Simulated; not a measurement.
# LiTlS2 (I-III-VI2 ordering on zincblende lattice): maximally localised Wannier functions, part 2 of 3

Aim: build maximally localised Wannier functions for LiTlS2 (I-III-VI2 ordering on zincblende lattice) from several sets of trial orbitals, and check spreads and centres, and how well the models interpolate the bands. The runs, in order: PBE, anion s p, 6×6×6; PBE, anion s p, 4×4×4; PBE, anion p, 6×6×6; PBE, cation s and anion p, disentangled, 6×6×6; r2SCAN, anion s p, 6×6×6; r2SCAN, anion p, 6×6×6; r2SCAN, cation s and anion p, disentangled, 6×6×6 (level, trial orbitals, Wannier mesh).

Plane waves, PAW; no spin-orbit coupling unless a run is so named. The steps go on from the part before.

**4. PBE, anion p, 6×6×6**

The input, input.yaml:

```yaml
crystal:
  lattice:
    - [2.0307680622, 1.1724644873, 6.6865485513]
    - [-2.0307680622, 1.1724644873, 6.6865485513]
    - [0.0, -2.3449289747, 6.6865485513]
  atoms:
    - { symbol: Li, position: [1.0094139875, 0.0094139875, 0.0094139875] }
    - { symbol: Tl, position: [0.4893731901, 0.4893731901, 0.4893731901] }
    - { symbol: S, position: [0.3690577387, 0.3690577387, 0.3690577387] }
    - { symbol: S, position: [0.8821550837, 0.8821550837, 0.8821550837] }
kpoints:
  mp_grid: { grid: [6, 6, 6] }
  band_path:
    path:
      - [[0.0, 0.0, 0.0], [-0.5, -0.5, -0.5], [-0.5, -0.1871643193818, -0.8128356806182]]
      - [[-0.1871643193818, 0.1871643193818, -0.5], [2.929098689873e-16, 2.929098689873e-16, -0.5], [0.0, 0.0, 0.0], [2.995893769549e-16, 0.3435821596909, -0.3435821596909]]
      - [[-0.3435821596909, 2.360057988218e-16, -0.6564178403091], [-0.5, 1.124876841893e-16, -0.5], [0.0, 0.0, 0.0]]
    npoints: 10
hamiltonian:
  xc: pbe
scf:
  occupations: { method: fermi_dirac, width: 0.02 }
  n_extra_bands: 6
output:
  forces: false
  stress: false
  eigenvalues: true
  wannier:
    kmesh: [6, 6, 6]
    projections: [{ species: S, l: p, shell: 3 }]
    minimise: true
    write_hr: true
    conv_tol: 1.0e-08
    max_iter: 3000
  write_density: true
  write_potential: true
  elf: true
  volumetric_format: npy
```

The run is started by

```
$ dft run input.yaml --threads 4 --pin off --max-ram 3686MiB --backend cpu --events-out ev --progress --plain --runs-dir out
```

Log:

```text
Warning: RAYON_NUM_THREADS=4 ignored (pool sized by the plan → 4); use --threads N
basis.fft_grid_basis auto: the FFT boxes are laid along the combinations [[1, -1, 0], [0, 1, 0], [0, -1, 1]] of the cell's own vectors, 4.062, 7.086 and 4.062 Å long. The dense box has 30×48×30 points. Along the cell's own vectors, as sized, it would have 48×48×48, 2.56 times as many. Of the 6 symmetry operations that the crystal satisfies within crystal.symmetry.tolerance (time reversal apart; of a slab, those that keep its plane) the dense box along the cell's own vectors carries 6, and the one as laid loses 4 of those. basis.fft_grid_basis: typed keeps the cell's own vectors: state it where this run's energies or levels are differenced outside the engine with another run's, or held beside a run that keeps those vectors. Those combinations have planes normal to reciprocal vector 3, as the cell's own vectors have. Each planar average written beside output.write_density, output.write_potential has a row for each plane of the box: 30. The volumetric files lie along those combinations, not along the cell's own vectors: a cube or XSF file states them, and fields.json those of NumPy files.
scf.n_extra_bands = 6 over 14 filled bands (N_el = 28.0): the run solves 20 bands
Engine: dft, aarch64-unknown-linux-gnu
Pseudopotentials: kind: paw
Pseudopotential: Li, paw, valence charge 3, recommended cutoff 420 eV (normal), Li.paw
Pseudopotential: Tl, paw, valence charge 13, recommended cutoff 420 eV (normal), Tl.paw
Pseudopotential: S, paw, valence charge 6, recommended cutoff 420 eV (normal), S.paw
Functional definition: PBE
  parameter kappa = 0.804
  parameter beta = 0.06672455060314922
  exchange = pbe_x(kappa = kappa, mu = beta*pi^2/3)
  correlation = pbe_c(beta = beta)
Crystal: 4 atoms, lattice volume = 95.524 Å³
Basis set: ecut = 420 eV, 1865 PW (Γ), FFT grids on a1−a2, a2, −a2+a3
Bands: 20, of which v1, the nominal top of the filled ones, is band 14 counted from 1 (13 counted from 0)
Symmetry: 6 space group operations
Space group: R3m (ITA 160), of the structure as read, at distance tolerance 4.6e-5 Å
k-points: 32 of 216 (time reversal used)
Non-local potential: Li, projectors of the file, l = 0: 3, l = 1: 2, l = 2: 1
Non-local potential: Tl, projectors of the file, l = 0: 2, l = 1: 2, l = 2: 2, l = 3: 1
Non-local potential: S, projectors of the file, l = 0: 2, l = 1: 2, l = 2: 2
PAW form: soft (Blöchl's): semilocal exchange-correlation on the pseudo side does not see the compensation charge
PAW one-centre angular grid: Li, 110 points (default); XC on 64 Gauss nodes
PAW one-centre angular grid: Tl, 590 points (default); XC on 64 Gauss nodes
PAW one-centre angular grid: S, 110 points (default); XC on 64 Gauss nodes
Initial density: superposition of atomic densities (neutral atoms: chi_scale 0, normalization atom), corrected by the library's trained network
Initial wavefunctions: pseudopotential atomic-orbital guess
Functional: x = pbe(κ = 0.804, μ = 0.2195149727645171), c = pbe(β = 0.06672455060314922)
SCF iter   1: F=—  HF=-13455.256573 eV  |F-HF|=—  |Δ(HF+E_count)|=         —  Δρ=2.18e-3  dr2=7.67e-3  ethr=1.77e-3  ⟨swp⟩=6.3  Hψ=3765  notcnv=0
preconditioner: auto → Resta (q_TF=auto, 2.224 Å⁻¹)  ε∞=3.4  [insulator: Δε(μ)=0.213 eV  Ē_g=12.566 eV  σ=0.020 eV  W_gap=0.99  n_scr=22 (ndim 8)  ℏωp=19.4 eV  f_vac=0.024  D(μ)=0.01/eV (n_scr^D=0)  ε∞_Penn≈3.4]
SCF iter   2: F=—  HF=-13455.254739 eV  |F-HF|=—  |Δ(HF+E_count)|=   1.83e-3  Δρ=1.20e-3  dr2=1.95e-3  ethr=2.74e-5  ⟨swp⟩=2.0  Hψ=1113  notcnv=0  defer=43
SCF iter   3: F=—  HF=-13455.254340 eV  |F-HF|=—  |Δ(HF+E_count)|=   3.99e-4  Δρ=3.05e-4  dr2=2.92e-4  ethr=6.98e-6  ⟨swp⟩=2.0  Hψ=1086  notcnv=0  defer=43
SCF iter   4: F=—  HF=-13455.254300 eV  |F-HF|=—  |Δ(HF+E_count)|=   3.99e-5  Δρ=1.09e-4  dr2=1.98e-5  ethr=1.04e-6  ⟨swp⟩=2.1  Hψ=710  notcnv=0  defer=43
SCF iter   5: F=—  HF=-13455.254305 eV  |F-HF|=—  |Δ(HF+E_count)|=   5.17e-6  Δρ=3.65e-5  dr2=2.58e-6  ethr=7.07e-8  ⟨swp⟩=2.0  Hψ=781  notcnv=0  defer=43
SCF iter   6: F=—  HF=-13455.254307 eV  |F-HF|=—  |Δ(HF+E_count)|=   1.38e-6  Δρ=1.29e-5  dr2=3.47e-7  ethr=9.20e-9  ⟨swp⟩=2.5  Hψ=915  notcnv=0  defer=43
SCF iter   7: F=-13455.254307 eV  HF=-13455.254307 eV  |F-HF|=3.31e-8  |Δ(HF+E_count)|=   9.86e-8  Δρ=4.03e-6  dr2=1.77e-8  ethr=3.57e-10  ⟨swp⟩=7.7  Hψ=2225  notcnv=0
SCF 1 converged in 7 iterations: F = -13455.254307 eV  dr2 = 1.77e-8
NSCF: frozen V_eff on 73 k-points
NSCF: frozen V_eff on 34 k-points
the Wannier pass solved 34 of the 216 points of its mesh, and has the states at the others by symmetry: states obtained by the crystal's operations at points that were solved too leave a residual of 1.15e-13 eV (read by the count's bands and the next), within 5.56e-6 eV
SCF converged after 7 iterations
Free energy (F): -13455.254307 eV
Harris-Foulkes:  -13455.254307 eV  (|F-HF|=3.31e-8)
Internal energy: -13455.254181 eV  (E = F + TS)
E sigma→0 (E₀):  -13455.254244 eV
Entropy (-TS):   -0.000126 eV (-0.031 meV/atom)
Fermi energy:    4.283214 eV
--- Per-component energies (eV) ---
  E_band       = -153.370818
  E_kinetic    = 572.200352
  E_local      = -1697.973342  (includes V_loc(G=0)·N_el)
  E_nonlocal   = 341.970411
  E_hartree    = 631.370328
  E_xc         = -433.078489
  E_vxc        = -327.793777  (∫ρ·V_xc dr)
  E_paw        = -11391.789891  (= ΣΔE_a)
  E_vpaw       = -304.513791  (= ΣTr[D̂ρ^β])
  E_aug_tail   = 0.000054  (compensation charges beyond the density's cutoff)
  E_ewald      = -1477.953604
  E_smearing   = -0.000126  (= −TS)
  E_closure    = -0.000000  (closes the sum)
  Σ components = -13455.254307   (vs F -13455.254307, Δ=0.00e0)
--- Band table (eV; the first three rows and the last of 32) ---
  k-point 0: bands = ["-39.7394", "-8.6407", "-7.8641", "-6.8668", "-6.8668", "-6.6573", "-6.6573", "-5.8260", "-1.1835", "2.9696", "2.9696", "3.6114", "4.2113", "4.2113", "4.3326", "9.0442", "9.7984", "9.7984", "10.8926", "12.0642"]
  k-point 1: bands = ["-39.7393", "-8.5914", "-7.8388", "-6.8380", "-6.7590", "-6.6538", "-6.6503", "-5.7728", "-1.1317", "1.8873", "2.7584", "3.3832", "3.5830", "4.0257", "5.4629", "8.7037", "10.0214", "10.1700", "10.9811", "11.9055"]
  k-point 2: bands = ["-39.7390", "-8.5244", "-7.7827", "-6.7994", "-6.7301", "-6.6146", "-6.3145", "-5.6989", "-1.3556", "1.1427", "2.3651", "2.6666", "2.7850", "3.7092", "6.3236", "8.2832", "10.3519", "10.7511", "10.9259", "12.2927"]
  k-point 31: bands = ["-39.7394", "-8.6099", "-7.8456", "-6.8670", "-6.8670", "-6.6571", "-6.6571", "-5.9989", "-0.5840", "2.1963", "3.0380", "3.0380", "4.0820", "4.0820", "5.4180", "9.0930", "10.1137", "10.1137", "10.6262", "12.1286"]
Wannier search: line search 1 of at most 3000: gauge-dependent spread (as the search counts it) 0.5022074 Å², largest recent change 2.0e-1 Å² and fall left 4.2e-4 Å² against conv_tol 1.0e-8 Å², 0 stops escaped
```

It took 7.7 s on 4 threads of Arm Neoverse N1, shared host; peak memory 0.42 GiB.

wannier.win names the bands that the functions span: 9-14 (counted from 1; 14 are filled).

The head of wannier.spreads.toml:

```toml
omega_i_ang2 = 14.819261168118103
omega_d_ang2 = 0.015534288038902519
omega_od_ang2 = 0.34048719000947814
omega_total_ang2 = 15.175282646166485
least_projectability = 0.5322124158310267
b_vectors_match_mmn = true
n_iter = 21
converged = true
rejected_fitted_steps = 0
```

The functions (centres in Å, on-site energies from the top of the filled bands):

```csv
n,x,y,z,spread (Å²),on-site (eV),nearest atoms,distance (Å)
1,0.000,0.000,8.068,3.073,-3.107,S3,0.66
2,0.000,0.039,7.477,1.930,-1.015,S3,0.08
3,0.000,-0.040,7.477,1.930,-1.015,S3,0.08
4,-0.301,0.174,17.481,2.747,-2.877,S4,0.41
5,0.301,0.174,17.481,2.747,-2.877,S4,0.41
6,0.000,-0.348,17.481,2.747,-2.877,S4,0.41
```

The largest hoppings ⟨m, 0|H|n, R⟩, one of each Hermitian pair (signs follow the phases of the functions):

```csv
m,n,R,distance (Å),t (eV)
4,1,0 1 0,3.38,1.025
5,1,1 0 0,3.38,-1.025
6,1,0 0 1,3.38,1.023
5,6,1 0 -1,3.46,0.701
4,6,0 1 -1,3.46,-0.701
5,4,1 -1 0,3.46,0.701
6,3,0 0 1,3.89,0.332
2,2,1 -1 0,4.06,0.287
```

Interpolated bands at the corners of the path, eV from the top of the filled bands:

```csv
point,e1,e2,e3,e4,e5,e6
Γ,-5.39,-1.24,-1.24,-0.60,0.00,0.00
T,-4.80,-2.01,-1.17,-1.17,-0.13,-0.13
H_2,-6.06,-3.27,-2.42,-1.98,-1.32,-0.99
H_0,-6.06,-3.27,-2.42,-1.98,-1.33,-0.98
L,-5.94,-2.82,-2.20,-2.03,-1.77,-0.64
Γ,-5.39,-1.24,-1.24,-0.60,0.00,0.00
S_0,-6.06,-3.29,-2.44,-1.94,-1.39,-0.99
S_2,-6.06,-3.29,-2.44,-1.94,-1.39,-0.99
F,-6.15,-3.02,-2.15,-1.69,-1.05,-0.41
Γ,-5.39,-1.24,-1.24,-0.60,0.00,0.00
```

Along the path each interpolated band stays within 0.01, 0.06, 0.01, 0.02, 0.06, 0.01 eV of the nearest computed level, from the lowest band up.

**5. PBE, cation s and anion p, disentangled, 6×6×6**

Changes to input.yaml since step 4:

```diff
@@ -22,3 +22,3 @@
   occupations: { method: fermi_dirac, width: 0.02 }
-  n_extra_bands: 6
+  n_extra_bands: 8
 output:
@@ -29,3 +29,6 @@
     kmesh: [6, 6, 6]
-    projections: [{ species: S, l: p, shell: 3 }]
+    projections:
+      - { species: Tl, l: s, shell: 6 }
+      - { species: Li, l: s, shell: 2 }
+      - { species: S, l: p, shell: 3 }
     minimise: true
@@ -34,5 +37,2 @@
     max_iter: 3000
-  write_density: true
-  write_potential: true
-  elf: true
-  volumetric_format: npy
+    disentanglement: { window: [-5.79, 16.33], frozen_window: [-2.79, 5.13] }
```

The run is started by

```
$ dft run input.yaml --threads 4 --pin off --max-ram 3686MiB --backend cpu --events-out ev --progress --plain --runs-dir out
```

Log:

```text
Warning: RAYON_NUM_THREADS=4 ignored (pool sized by the plan → 4); use --threads N
basis.fft_grid_basis auto: the FFT boxes are laid along the combinations [[1, 0, -1], [0, 1, -1], [0, 0, 1]] of the cell's own vectors, 4.062, 4.062 and 7.086 Å long. The dense box has 30×30×48 points. Along the cell's own vectors, as sized, it would have 48×48×48, 2.56 times as many. Of the 6 symmetry operations that the crystal satisfies within crystal.symmetry.tolerance (time reversal apart; of a slab, those that keep its plane) the dense box along the cell's own vectors carries 6, and the one as laid loses 4 of those. basis.fft_grid_basis: typed keeps the cell's own vectors: state it where this run's energies or levels are differenced outside the engine with another run's, or held beside a run that keeps those vectors.
scf.n_extra_bands = 8 over 14 filled bands (N_el = 28.0): the run solves 22 bands
Engine: dft, aarch64-unknown-linux-gnu
Pseudopotentials: kind: paw
Pseudopotential: Li, paw, valence charge 3, recommended cutoff 420 eV (normal), Li.paw
Pseudopotential: Tl, paw, valence charge 13, recommended cutoff 420 eV (normal), Tl.paw
Pseudopotential: S, paw, valence charge 6, recommended cutoff 420 eV (normal), S.paw
Functional definition: PBE
  parameter kappa = 0.804
  parameter beta = 0.06672455060314922
  exchange = pbe_x(kappa = kappa, mu = beta*pi^2/3)
  correlation = pbe_c(beta = beta)
Crystal: 4 atoms, lattice volume = 95.524 Å³
Basis set: ecut = 420 eV, 1865 PW (Γ), FFT grids on a1−a3, a2−a3, a3
Bands: 22, of which v1, the nominal top of the filled ones, is band 14 counted from 1 (13 counted from 0)
Symmetry: 6 space group operations
Space group: R3m (ITA 160), of the structure as read, at distance tolerance 4.6e-5 Å
k-points: 32 of 216 (time reversal used)
Non-local potential: Li, projectors of the file, l = 0: 3, l = 1: 2, l = 2: 1
Non-local potential: Tl, projectors of the file, l = 0: 2, l = 1: 2, l = 2: 2, l = 3: 1
Non-local potential: S, projectors of the file, l = 0: 2, l = 1: 2, l = 2: 2
PAW form: soft (Blöchl's): semilocal exchange-correlation on the pseudo side does not see the compensation charge
PAW one-centre angular grid: Li, 110 points (default); XC on 64 Gauss nodes
PAW one-centre angular grid: Tl, 590 points (default); XC on 64 Gauss nodes
PAW one-centre angular grid: S, 110 points (default); XC on 64 Gauss nodes
Initial density: superposition of atomic densities (neutral atoms: chi_scale 0, normalization atom), corrected by the library's trained network
Initial wavefunctions: pseudopotential atomic-orbital guess
Functional: x = pbe(κ = 0.804, μ = 0.2195149727645171), c = pbe(β = 0.06672455060314922)
SCF iter   1: F=—  HF=-13455.256460 eV  |F-HF|=—  |Δ(HF+E_count)|=         —  Δρ=2.19e-3  dr2=7.68e-3  ethr=1.77e-3  ⟨swp⟩=6.1  Hψ=4037  notcnv=0  defer=1
preconditioner: auto → Resta (q_TF=auto, 2.224 Å⁻¹)  ε∞=3.1  [insulator: Δε(μ)=0.213 eV  Ē_g=13.435 eV  σ=0.020 eV  W_gap=0.99  n_scr=22 (ndim 8)  ℏωp=19.4 eV  f_vac=0.024  D(μ)=0.01/eV (n_scr^D=0)  ε∞_Penn≈3.1]
SCF iter   2: F=—  HF=-13455.254693 eV  |F-HF|=—  |Δ(HF+E_count)|=   1.77e-3  Δρ=1.19e-3  dr2=1.86e-3  ethr=2.74e-5  ⟨swp⟩=2.0  Hψ=1168  notcnv=0  defer=92
SCF iter   3: F=—  HF=-13455.254340 eV  |F-HF|=—  |Δ(HF+E_count)|=   3.54e-4  Δρ=3.15e-4  dr2=3.01e-4  ethr=6.63e-6  ⟨swp⟩=2.0  Hψ=1117  notcnv=0  defer=92
SCF iter   4: F=—  HF=-13455.254298 eV  |F-HF|=—  |Δ(HF+E_count)|=   4.17e-5  Δρ=1.07e-4  dr2=1.82e-5  ethr=1.07e-6  ⟨swp⟩=2.1  Hψ=726  notcnv=0  defer=92
SCF iter   5: F=—  HF=-13455.254305 eV  |F-HF|=—  |Δ(HF+E_count)|=   7.48e-6  Δρ=3.73e-5  dr2=2.62e-6  ethr=6.52e-8  ⟨swp⟩=2.0  Hψ=790  notcnv=0  defer=92
SCF iter   6: F=—  HF=-13455.254307 eV  |F-HF|=—  |Δ(HF+E_count)|=   1.44e-6  Δρ=1.35e-5  dr2=4.04e-7  ethr=9.35e-9  ⟨swp⟩=2.2  Hψ=853  notcnv=0  defer=92
SCF iter   7: F=-13455.254307 eV  HF=-13455.254307 eV  |F-HF|=3.16e-8  |Δ(HF+E_count)|=   9.33e-8  Δρ=4.02e-6  dr2=1.64e-8  ethr=3.57e-10  ⟨swp⟩=8.0  Hψ=2605  notcnv=0
SCF 1 converged in 7 iterations: F = -13455.254307 eV  dr2 = 1.64e-8
NSCF: frozen V_eff on 73 k-points
NSCF: frozen V_eff on 34 k-points
the Wannier pass solved 34 of the 216 points of its mesh, and has the states at the others by symmetry: states obtained by the crystal's operations at points that were solved too leave a residual of 1.67e-13 eV (read by the count's bands and the next), within 5.56e-6 eV
NSCF: frozen V_eff on 34 k-points
the Wannier pass solved 34 of the 216 points of its mesh, and has the states at the others by symmetry: states obtained by the crystal's operations at points that were solved too leave a residual of 2.20e-13 eV (read by the count's bands and the next), within 5.56e-6 eV
SCF converged after 7 iterations
Free energy (F): -13455.254307 eV
Harris-Foulkes:  -13455.254307 eV  (|F-HF|=3.16e-8)
Internal energy: -13455.254181 eV  (E = F + TS)
E sigma→0 (E₀):  -13455.254244 eV
Entropy (-TS):   -0.000126 eV (-0.031 meV/atom)
Fermi energy:    4.283214 eV
--- Per-component energies (eV) ---
  E_band       = -153.370759
  E_kinetic    = 572.200383
  E_local      = -1697.973253  (includes V_loc(G=0)·N_el)
  E_nonlocal   = 341.970392
  E_hartree    = 631.370230
  E_xc         = -433.078495
  E_vxc        = -327.793785  (∫ρ·V_xc dr)
  E_paw        = -11391.789889  (= ΣΔE_a)
  E_vpaw       = -304.513782  (= ΣTr[D̂ρ^β])
  E_aug_tail   = 0.000054  (compensation charges beyond the density's cutoff)
  E_ewald      = -1477.953604
  E_smearing   = -0.000126  (= −TS)
  E_closure    = -0.000000  (closes the sum)
  Σ components = -13455.254307   (vs F -13455.254307, Δ=0.00e0)
--- Band table (eV; the first three rows and the last of 32) ---
  k-point 0: bands = ["-39.7394", "-8.6407", "-7.8641", "-6.8668", "-6.8668", "-6.6573", "-6.6573", "-5.8260", "-1.1835", "2.9696", "2.9696", "3.6114", "4.2113", "4.2113", "4.3327", "9.0442", "9.7984", "9.7984", "10.8926", "12.0642", "12.0642", "12.7000"]
  k-point 1: bands = ["-39.7393", "-8.5914", "-7.8388", "-6.8380", "-6.7590", "-6.6538", "-6.6503", "-5.7728", "-1.1317", "1.8873", "2.7584", "3.3832", "3.5830", "4.0257", "5.4629", "8.7037", "10.0214", "10.1700", "10.9811", "11.9055", "12.6068", "12.9922"]
  k-point 2: bands = ["-39.7390", "-8.5244", "-7.7827", "-6.7994", "-6.7301", "-6.6146", "-6.3145", "-5.6988", "-1.3556", "1.1427", "2.3651", "2.6666", "2.7850", "3.7092", "6.3236", "8.2832", "10.3519", "10.7511", "10.9259", "12.2927", "12.7827", "13.5435"]
  k-point 31: bands = ["-39.7394", "-8.6099", "-7.8456", "-6.8669", "-6.8669", "-6.6571", "-6.6571", "-5.9989", "-0.5840", "2.1963", "3.0380", "3.0380", "4.0820", "4.0820", "5.4180", "9.0930", "10.1137", "10.1137", "10.6262", "12.1286", "12.3284", "12.3284"]
Wannier search: line search 1 of at most 3000: gauge-dependent spread (as the search counts it) 0.5133339 Å², largest recent change 2.0e0 Å² and fall left 3.2e-3 Å² against conv_tol 1.0e-8 Å², 0 stops escaped
```

It took 15 s on 4 threads of Arm Neoverse N1, shared host; peak memory 0.5 GiB.

The windows are typed on the program's own energy scale, on which the last band filled by count tops at 4.21 eV.

The head of wannier.spreads.toml:

```toml
omega_i_ang2 = 17.370920128526848
omega_d_ang2 = 0.03181925461901329
omega_od_ang2 = 0.444945414271977
omega_total_ang2 = 17.847684797417838
least_projectability = 0.14779957786364667
b_vectors_match_mmn = true
n_iter = 40
converged = true
rejected_fitted_steps = 1
dis_converged = true
dis_n_iter = 1235
dis_n_moved = 0
dis_level_miss = 0.0011383869852067544
```

The functions (centres in Å, on-site energies from the top of the filled bands):

```csv
n,x,y,z,spread (Å²),on-site (eV),nearest atoms,distance (Å)
1,0.000,0.000,9.931,2.583,-1.472,Tl2,0.11
2,2.031,1.172,8.391,3.124,4.923,Li1,1.52
3,-0.101,-0.058,7.453,1.913,-0.968,S3,0.13
4,0.101,-0.058,7.452,1.913,-0.968,S3,0.13
5,0.000,0.116,7.453,1.913,-0.968,S3,0.13
6,-0.007,0.004,17.712,2.025,-1.997,S4,0.02
7,0.038,0.055,17.563,2.188,-2.095,S4,0.15
8,-0.030,-0.060,17.563,2.188,-2.095,S4,0.15
```

The largest hoppings ⟨m, 0|H|n, R⟩, one of each Hermitian pair (signs follow the phases of the functions):

```csv
m,n,R,distance (Å),t (eV)
7,1,1 0 0,2.47,-1.612
8,1,0 0 1,2.47,1.610
2,4,1 -1 0,2.63,1.425
2,5,1 0 -1,2.63,1.425
2,3,0 0 0,2.63,-1.425
1,3,0 0 0,2.48,-1.195
1,5,0 0 0,2.48,1.195
1,4,0 0 0,2.48,1.194
8,1,0 1 0,2.53,-1.105
7,1,0 1 0,2.53,1.099
6,1,0 1 0,2.58,0.828
6,1,0 0 1,2.59,0.606
6,1,1 0 0,2.59,0.604
1,2,0 0 0,2.81,-0.582
```

Interpolated bands at the corners of the path, eV from the top of the filled bands:

```csv
point,e1,e2,e3,e4,e5,e6,e7,e8
Γ,-5.39,-1.24,-1.24,-0.60,0.00,0.00,0.12,5.90
T,-4.80,-2.01,-1.17,-1.17,-0.13,-0.13,1.23,5.70
H_2,-6.06,-3.27,-2.42,-1.98,-1.32,-0.99,2.42,6.28
H_0,-6.06,-3.27,-2.42,-1.98,-1.32,-0.99,2.42,6.28
L,-5.94,-2.82,-2.20,-2.03,-1.77,-0.64,2.46,5.81
Γ,-5.39,-1.24,-1.24,-0.60,0.00,0.00,0.12,5.90
S_0,-6.06,-3.29,-2.44,-1.94,-1.39,-0.99,2.46,6.31
S_2,-6.06,-3.29,-2.44,-1.94,-1.39,-0.99,2.46,6.31
F,-6.15,-3.02,-2.15,-1.69,-1.05,-0.41,1.38,5.42
Γ,-5.39,-1.24,-1.24,-0.60,0.00,0.00,0.12,5.90
```

Along the path each interpolated band stays within 0.00, 0.00, 0.00, 0.00, 0.00, 0.00, 0.16, 0.71 eV of the nearest computed level, from the lowest band up; bands outside the frozen window needn't match, and between the mesh's points a coarse mesh lets the others stray too.

The least projectability is 0.15: some state is hardly reached by the trial orbitals.

[end of part 2 of 3]
